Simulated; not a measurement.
Run this with the program, Python API and show what comes out.

`c2h6ossi.py`
```python
"""X-H bond energies of C2H6OSSi without relaxation."""

import logging
import sys

import dft

logging.basicConfig(stream=sys.stdout, format="%(levelname)s %(message)s")
logger = logging.getLogger("c2h6ossi")
logger.setLevel(logging.INFO)


def single_point(molecule, charge=0, unpaired=0):
    calc = (
        molecule.calculation()
        .basis(gaussian="def2-TZVP")
        .correlation("mp2")
    )
    if charge:
        calc = calc.charge(charge)
    if unpaired:
        calc = calc.spin("collinear", total=unpaired)
    return calc.run().report["free_energy_ev"]

GEOMETRY = """
C    -1.24660   -0.22020    0.49670
C     0.14870    0.14740    0.26450
O     0.51680    1.33370    0.97920
Si    0.89380   -0.05270   -1.43520
S     1.27240   -1.13110    0.40800
H    -1.50070   -0.27540    1.55450
H    -1.59160   -1.09570   -0.00910
H    -1.89100    0.65770    0.11220
H     1.14860    1.08880    1.76320
H     0.22140   -1.08070   -2.30730
H     2.09360    0.57120   -1.80610
"""

def without(molecule, index):
    rest = dft.Crystal.molecule()
    for i, site in enumerate(molecule.cartesian_sites):
        if i != index:
            rest = rest.atom(site.symbol, site.position_ang)
    return rest


def main() -> None:
    mol = dft.Crystal.molecule()
    for line in GEOMETRY.strip().splitlines():
        symbol, *xyz = line.split()
        mol = mol.atom(symbol, [float(v) for v in xyz])

    whole = single_point(mol, 0)
    hydrogen = single_point(dft.Crystal.molecule().atom("H", (0, 0, 0)), 0, 1)
    logger.info(f"E(molecule) = {whole:.5f} eV, E(H) = {hydrogen:.5f} eV")
    for index in [7, 8, 10]:
        radical = single_point(without(mol, index), 0, 1)
        logger.info(f"H{index}: homolysis {(radical + hydrogen - whole):.3f} eV")


if __name__ == "__main__":
    main()
```

```console
$ python c2h6ossi.py
INFO E(molecule) = -22896.91594 eV, E(H) = -13.60052 eV
INFO H7: homolysis 4.573 eV
INFO H8: homolysis 4.718 eV
INFO H10: homolysis 3.650 eV
```

What to keep in mind:
- Total energies depend on the basis set; only differences at equal settings carry meaning.
- The geometry is a force-field or estimated start, not a minimum of this method, and the basis set is short of its limit. All parts are taken at fixed geometry, without zero-point energy.
- The whole script took 88 s on 1 thread of Arm Neoverse V1, on a shared host, peak memory 0.59 GiB.
